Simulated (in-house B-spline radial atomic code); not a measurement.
# Lv²⁺: ionisation energy by several methods

The task here is to estimate one member of a computed series from the others.

Program: in-house B-spline radial atomic code version 1. Level of theory: scalar-relativistic (X2C), several functionals, spin-polarised; spherical all-electron atom at the radial basis limit. These are calculated values, not measurements, unless marked.

## What is computed

```
element       : livermorium (Z = 116)
charge        : +2
electrons     : 114
configuration : [Rn] 5f14 6d10 7s2 7p2
nucleus       : Fermi, rms radius 6.123 fm
```

Outer shells as boxes (Hund's rule):

[Rn] 5f14 6d10 7s2 7p2
```
[Rn] core
5f [↑↓][↑↓][↑↓][↑↓][↑↓][↑↓][↑↓]
6d [↑↓][↑↓][↑↓][↑↓][↑↓]
7s [↑↓]
7p [↑ ][↑ ][  ]
```

Where spins are not typed, each open shell is filled with up spins first.

The configuration is taken from the isoelectronic series, and need not be the lowest at this charge.

The first run:

Settings of the run:

```ini
Z = 116
electrons = 114.0
configuration = [Rn] 5f14 6d10 7s2 7p2
hamiltonian = x2c
method = b88,lyp
spin_polarised = True
nucleus = fermi
rms_radius = 6.122588435307758
mass_number = 293
atomic_mass = 293.204583
speed_of_light = 137.035999084
```

Steps of the session up to this table: BLYP; LDA (PW92); PBEsol; exchange-only LDA; revTPSS; AM05.

One table of the session follows, with a row left open; its other results are not shown here.

```
           method  ΔSCF (eV)
       LDA (PW92)     24.802
exchange-only LDA     23.797
             BLYP     24.408
           PBEsol     24.605
             AM05          ?
          revTPSS     24.414
```

Estimate the missing values for AM05.

As computed: ΔSCF (eV): 24.570. In the column «ΔSCF (eV)» it lies between revTPSS (24.414) and PBEsol (24.605).

Caveats from the session: Relativistic terms that a run leaves out are large in so heavy an atom.

Timing: 6 timed runs behind this took 0.51 to 0.95 s of wall time each (median 0.55 s), on one thread (processor not recorded).
